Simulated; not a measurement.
# PaCl2 (fluorite): response to moved atoms and strain

Aim: move atoms of PaCl2 (fluorite) or strain its cell, and read the forces, the stress and the rise in energy. The start comes from a prototype table, not from a measured structure.

Program: an electronic-structure code. Level of theory: DFT LDA, scalar-relativistic, plane waves, PAW. These are calculated values, not measurements.

1 further run of the same task is left out (it didn't finish).

## (1) The system as given

The structure is cubic, space group Fm-3m (No. 225). The conventional cell has a = 6.394 Å, b = 6.394 Å, c = 6.394 Å, α = 90.00°, β = 90.00°, γ = 90.00°. Pa (site symmetry m-3m) has 8 Cl at 2.77 Å as nearest neighbours. Around Cl (site symmetry -43m) lie 4 Pa at 2.77 Å.

As a file:

```cif
data_structure
_symmetry_space_group_name_H-M 'Fm-3m'
_symmetry_Int_Tables_number 225
_cell_length_a 6.3941
_cell_length_b 6.3941
_cell_length_c 6.3941
_cell_angle_alpha 90.000
_cell_angle_beta 90.000
_cell_angle_gamma 90.000
_cell_volume 261.42
loop_
_atom_site_label
_atom_site_type_symbol
_atom_site_symmetry_multiplicity
_atom_site_Wyckoff_symbol
_atom_site_fract_x
_atom_site_fract_y
_atom_site_fract_z
_atom_site_occupancy
Pa1 Pa 4 a 0.00000 0.00000 0.00000 1
Cl1 Cl 8 c 0.25000 0.75000 0.75000 1
```

This cell comes from an earlier session at LDA: 21.785 Å³/atom at 0.00 GPa, on a 8×8×8 mesh.

The changes: atom 3 (Cl) moved 0.2 Å along x; strain e4 = -0.02, atoms carried along.

## (2) Atom 3 (Cl) moved 0.2 Å along x

The input, input.yaml:

```yaml
crystal:
  lattice:
    - [0.0, 3.197055285, 3.197055285]
    - [3.197055285, 0.0, 3.197055285]
    - [3.197055285, 3.197055285, 0.0]
  atoms:
    - { symbol: Pa, position: [0.0, 0.0, 0.0], spin: 0.36 }
    - { symbol: Cl, position: [0.25, 0.25, 0.25] }
    - { symbol: Cl, position: [0.7187212165, 0.7812787835, 0.7812787835] }
basis:
  ecutwfc: 420
  ecutrho_ratio: 4
kpoints:
  mp_grid: { grid: [8, 8, 8] }
hamiltonian:
  xc: lda
scf:
  occupations: { method: gaussian, width: 0.05 }
  lower_state_search: "off"
output:
  forces: true
  stress: true
  eigenvalues: true
  populations: true
  write_density: true
  write_potential: true
  elf: true
  volumetric_format: npy
magnetization:
  spin_polarized: true
checkpoint:
  read: start.run
  write: ck
  compress: false
  write_wavefunctions: false
  write_every: 100000
```

start.run holds the converged state of the cell before the atoms were moved.

Launch:

```bash
> dft run input.yaml --threads 4 --pin off --max-ram 4096MiB --backend cpu --events-out ev --progress --plain --runs-dir out
```

Log, cut to the lines that bear on the results:

```text
Warning: checkpoint.read: the run can stay near the saved state's solution: 1 site(s) moved relative to the saved geometry (max |Δs| = 3.128e-2 fractional); the SCF starts from the saved state under `checkpoint.density_extrapolation: transplant`, in force with no word given. A run without [...]
Warning: RAYON_NUM_THREADS=4 ignored (pool sized by the plan → 4); use --threads N
Pa: projections on atomic orbitals take those of the free atom [Xe 4f14 5d10] 5f2 6s2 6p6 6d1 7s2, of charge +0.00 (hamiltonian.pseudopotentials.projection_atoms); the dataset's partial waves leave at most 6.5e-5 of an orbital's norm unspanned inside its sphere
band count auto-derived: 23 (N_el = 27.0; filled up to band 14; 18 by the electrons, moments and atoms)
[...]
Pseudopotentials: kind: paw
Pseudopotential: Pa, paw, valence charge 13, recommended cutoff 420 eV (normal), Pa.paw
Pseudopotential: Cl, paw, valence charge 7, recommended cutoff 420 eV (normal), Cl.paw
Functional definition: SPW92
[...]
scf.n_extra_bands: the run solves 32 bands and not the automatic 23, as the state that it takes up was solved on those
Crystal: 3 atoms, lattice volume = 65.355 Å³
Basis set: ecut = 420 eV, 1243 PW (Γ)
Bands: 32, of which v1, the nominal top of the filled ones, is band 14 counted from 1 (13 counted from 0)
Symmetry: 4 space group operations
Space group: Imm2 (ITA 44), of the structure as read, at distance tolerance 4.0e-5 Å
Magnetic group: BNS 44.229 (UNI 327), of the structure as read, at distance tolerance 4.0e-5 Å
k-points: 95 of 512 (time reversal used)
[...]
SCF iter   1: F=—  HF=-15370.124178 eV  |F-HF|=—  |Δ(HF+E_count)|=         —  Δρ=4.07e-3 (↑4.07e-3 ↓3.77e-3)  dr2=2.12e-2  dr2_m=5.94e-4  M=0.479 μB ∫|m|=0.484 μB  β_m=0.30  ethr=8.92e-5  ⟨swp⟩=2.3  Hψ=39114  notcnv=0
[...]
spin=Collinear: Kerker preconditioning applied to the charge; magnetization (m = ρ↑ − ρ↓) channel mixes plain (no charge-response kernel on spin).
[...]
SCF iter  10: F=-15370.121581 eV  HF=-15370.121581 eV  |F-HF|=3.92e-9  |Δ(HF+E_count)|=   5.32e-9  Δρ=1.59e-6 (↑1.59e-6 ↓1.55e-6)  dr2=7.56e-9  dr2_m=1.66e-10  M=0.536 μB ∫|m|=0.542 μB  ethr=3.11e-10  ⟨swp⟩=6.0  Hψ=26519  notcnv=0
[...]
SCF converged after 10 iterations
Magnetization: 0.5356 μB (13.7678 up, 13.2322 down)
Absolute magnetization: 0.5421 μB (∫|ρ↑−ρ↓|, with the PAW one-centre terms)
Spin contamination: 0.0020 ħ² per cell (⟨S²⟩ above its minimum at these occupations)
Per-site moments (μB) at R_I (Å): [(0.3800443942851178, 1.096541140530788), (0.010401896093263864, 1.1421015763217355), (0.010015874227198511, 1.096541140530788)]
Free energy (F): -15370.121581 eV
[...]
E sigma→0 (E₀):  -15370.118919 eV
Entropy (-TS):   -0.005323 eV (-1.774 meV/atom)
Fermi energy:    13.262363 eV
[...]
--- Forces (eV/Å), atoms counted from 1 ---
  atom   1  Pa     0.76747211     0.00000000    -0.00000000
  atom   2  Cl     0.54289882     0.00000000    -0.00000000
  atom   3  Cl    -1.31038960    -0.00000000     0.00000000
[...]
--- Stress (GPa, compression-positive) ---
        0.573678      -0.000000       0.000000
       -0.000000       1.269762       5.033372
        0.000000       5.033372       1.269762
  P = ⅓ Tr σ = 1.0377 GPa (10.377 kbar)
--- Band table (eV; the first three rows and the last of 190) ---
[...]
--- Löwdin populations: 3 sites ---
  site symbol       q [e]    m [muB]
     0     Pa     13.2511     0.5316
     1     Cl      6.7729    -0.0051
     2     Cl      6.7614    -0.0053
  spilling = 0.007950 (of n_electrons = 27.000000)
```

It took 25 s on 4 threads of Arm Neoverse N1, shared host; peak memory 0.67 GiB.

In short: volume 21.785 Å³/atom, pressure 1.04 GPa, metallic, moments in the atoms' spheres Pa 0.38 μB.

Forces on the atoms, as numbers:

```
atom  x (eV/Å)  y (eV/Å)  z (eV/Å)
 Pa1     0.767     0.000     0.000
 Cl2     0.543     0.000     0.000
 Cl3    -1.310     0.000     0.000
```

Axes a, b and c in the maps are those of this run's conventional cell (a, b, c = 4.521, 4.521, 6.394 Å).

Density in a lattice plane of the grid's cell (edges 4.52 and 6.39 Å, at 0.000 of the third edge), which holds Pa and Cl.

Ten even steps from ' ' (-0.04 e/Å³) to '@' (2.53 e/Å³):
```
%%%%##==::..............::==##%%
####++--..::--======--::..--++##
==--::....--++##**##++--....::--
..........--##==..==##--........
        ..--**++::++**--..      
        ..::==******==::..      
          ..::------::..        
              ......            
                                
                                
                ..              
            ..::::::..          
          ..--++**++--..        
        ..--****==****--..      
        ..--##--  --##--..      
..........--****==****--........
==--::....::==++**++==::....::--
####++--......::::::......--++##
%%%%##==::..  ......  ..::==##%%
@@%%%%++::..          ..::++%%%%
```
Columns run along the first of these edges and rows up along the second, over one cell in 16 and 20 even steps from the bottom left corner. Atoms in the plane (fractional): Pa at (0.00, 0.00), Cl at (0.50, 0.25), Cl at (0.50, 0.78).

ELF in the same plane.

Ten even steps from ' ' (0.02) to '@' (0.88):
```
..--**##--::==******==::--##**--
######++::++@@@@@@@@@@++::++####
%%##++::==%%@@@@%%@@@@%%==::++##
==--..::**@@@@**--**@@@@**::..--
....  ::**@@@@**==**@@@@**::  ..
....  ::++%%@@@@%%@@@@%%++::  ..
........--**%%@@@@@@%%**--......
::........--++**##**++--........
::::....  ......::......  ....::
::::....                  ....::
......  ..::--==++==--::..  ....
      ..::++##%%@@%%##++::..    
      ..==##@@@@@@@@@@##==..    
      ::**@@@@##**##@@@@**::    
....  ::##@@@@++..++@@@@##::  ..
==--::..++@@@@%%**%%@@@@++..::--
%%##++::--##@@@@@@@@@@##--::++##
######++::--##%%%%%%**--::++####
..--**##==....------::..==##**--
    **%%++..............++%%**  
```
Columns run along the first of these edges and rows up along the second, over one cell in 16 and 20 even steps from the bottom left corner. Atoms in the plane (fractional): Pa at (0.00, 0.00), Cl at (0.50, 0.25), Cl at (0.50, 0.78).

Both are smooth fields of the valence electrons: close to the nuclei they are not physical.

Spin density (up less down) in a lattice plane of the grid's cell (edges 4.52 and 6.39 Å, at 0.000 of the third edge), which holds Pa and Cl.

Values in e/Å³, 12 rows by 8 columns:
```
0.12 0.05 0.01 0.00 0.00 0.00 0.01 0.05
0.01 0.02 0.00 0.00 0.00 0.00 0.00 0.02
0.00 0.00 0.00 0.00 0.00 0.00 0.00 0.00
0.00 0.00 0.00 0.00 0.00 0.00 0.00 0.00
0.00 0.00 0.00 0.00 0.00 0.00 0.00 0.00
0.00 0.00 0.00 0.00 0.00 0.00 0.00 0.00
0.00 0.00 0.00 0.00 0.00 0.00 0.00 0.00
0.00 0.00 0.00 0.00 0.00 0.00 0.00 0.00
0.00 0.00 0.00 0.00 0.00 0.00 0.00 0.00
0.02 0.02 0.00 0.00 0.00 0.00 0.00 0.02
0.13 0.04 0.01 0.00 0.00 0.00 0.01 0.04
0.36 0.14 0.03 0.01 0.00 0.01 0.03 0.14
```
Columns run along the first of these edges and rows up along the second, over one cell in 8 and 12 even steps from the bottom left corner. Atoms in the plane (fractional): Pa at (0.00, 0.00), Cl at (0.50, 0.25), Cl at (0.50, 0.78).

Outside the cores ELF peaks at 0.88 in the shell around Cl, 0.7 Å from Cl.

## (3) Strain e4 = -0.02, atoms carried along

The input, input.yaml:

```yaml
crystal:
  lattice:
    - [0.0, 3.1650847322, 3.1650847322]
    - [3.197055285, -0.0319705528, 3.197055285]
    - [3.197055285, 3.197055285, -0.0319705528]
  atoms:
    - { symbol: Pa, position: [0.0, 0.0, 0.0], spin: 0.36 }
    - { symbol: Cl, position: [0.25, 0.25, 0.25] }
    - { symbol: Cl, position: [0.75, 0.75, 0.75] }
basis:
  ecutwfc: 420
  ecutrho_ratio: 4
kpoints:
  mp_grid: { grid: [8, 8, 8] }
hamiltonian:
  xc: lda
scf:
  occupations: { method: gaussian, width: 0.05 }
output:
  forces: true
  stress: true
  eigenvalues: true
  populations: true
magnetization:
  spin_polarized: true
```

Launch:

```bash
> dft run input.yaml --threads 4 --pin off --max-ram 4096MiB --backend cpu --events-out ev --progress --plain --runs-dir out
```

Log, cut to the lines that bear on the results:

```text
Warning: where an SCF of this run starts from atoms to list the orders of its open shells, Pa (site 0, from 0) starts with 1.24 μB on its 5f shell, in the place of the 0.36 μB that the deck gives it: an open f shell starts with all that it can hold by Hund's first rule. To start from [...]
Warning: RAYON_NUM_THREADS=4 ignored (pool sized by the plan → 4); use --threads N
Pa: projections on atomic orbitals take those of the free atom [Xe 4f14 5d10] 5f2 6s2 6p6 6d1 7s2, of charge +0.00 (hamiltonian.pseudopotentials.projection_atoms); the dataset's partial waves leave at most 6.5e-5 of an orbital's norm unspanned inside its sphere
band count auto-derived: 23 (N_el = 27.0; filled up to band 14; 18 by the electrons, moments and atoms)
[...]
[... 4 set-up lines as earlier in the session ...]
[...]
Crystal: 3 atoms, lattice volume = 65.349 Å³
[...]
Absolute magnetization: 0.4570 μB (∫|ρ↑−ρ↓|, with the PAW one-centre terms)
Spin contamination: 0.0014 ħ² per cell (⟨S²⟩ above its minimum at these occupations)
Per-site moments (μB) at R_I (Å): [(0.32759007457975, 1.1345003409382808), (0.00927893259404691, 1.134500340938281), (0.009278932594046944, 1.1345003409382808)]
Free energy (F): -15370.251002 eV
[...]
E sigma→0 (E₀):  -15370.248678 eV
Entropy (-TS):   -0.004648 eV (-1.549 meV/atom)
Fermi energy:    13.254414 eV
[...]
--- Forces (eV/Å), atoms counted from 1 ---
  atom   1  Pa    -0.00000000    -0.00000000    -0.00000000
  atom   2  Cl     0.20254121     0.00000000     0.00000000
  atom   3  Cl    -0.20254121    -0.00000000    -0.00000000
[...]
--- Stress (GPa, compression-positive) ---
        0.101074      -0.000000      -0.000000
       -0.000000       0.032916       1.099636
       -0.000000       1.099636       0.032916
  P = ⅓ Tr σ = 0.0556 GPa (0.556 kbar)
--- Band table (eV; the first three rows and the last of 190) ---
[... band rows left out ...]
[...]
--- Löwdin populations: 3 sites ---
  site symbol       q [e]    m [muB]
     0     Pa     13.2454     0.4471
     1     Cl      6.7710    -0.0043
     2     Cl      6.7710    -0.0043
  spilling = 0.007876 (of n_electrons = 27.000000)
```

Run time: 19 s. Hardware: 4 threads of Arm Neoverse N1, shared host; peak memory 0.6 GiB.

This gives: volume 21.783 Å³/atom, pressure 0.06 GPa, no gap, moments in the atoms' spheres Pa 0.33 μB.

Forces on the atoms, as numbers:

```
atom  x (eV/Å)  y (eV/Å)  z (eV/Å)
 Cl2     0.203     0.000     0.000
 Cl3    -0.203     0.000     0.000
```

## (4) Results

| change | change of free energy (meV/atom) | largest force (eV/Å) | largest change of stress (GPa) |
| --- | --- | --- | --- |
| atom 3 (Cl) moved 0.2 Å along x | 44.64 | 1.310 | 5.03 |
| strain e4 = -0.02, atoms carried along | 1.50 | 0.203 | 1.10 |

Moving atom 3 by 0.20 Å meets a restoring force of 1.310 eV/Å along the move, a force constant of about 6.6 eV/Å². The strain e4 = -0.02 changes that stress component by +1.10 GPa (compression positive), a ratio of 55 GPa; that is a secant over a finite strain with the atoms carried along, not the elastic constant. No change lowers the energy by more than 0.5 meV/atom; other distortions weren't tried. No U or exact exchange acts on the open f shell of Pa, so the metal found here may be the functional's error. Spin–orbit coupling is left out, though the cell holds Pa; in elements this heavy it can shift levels and gaps by tenths of an eV.
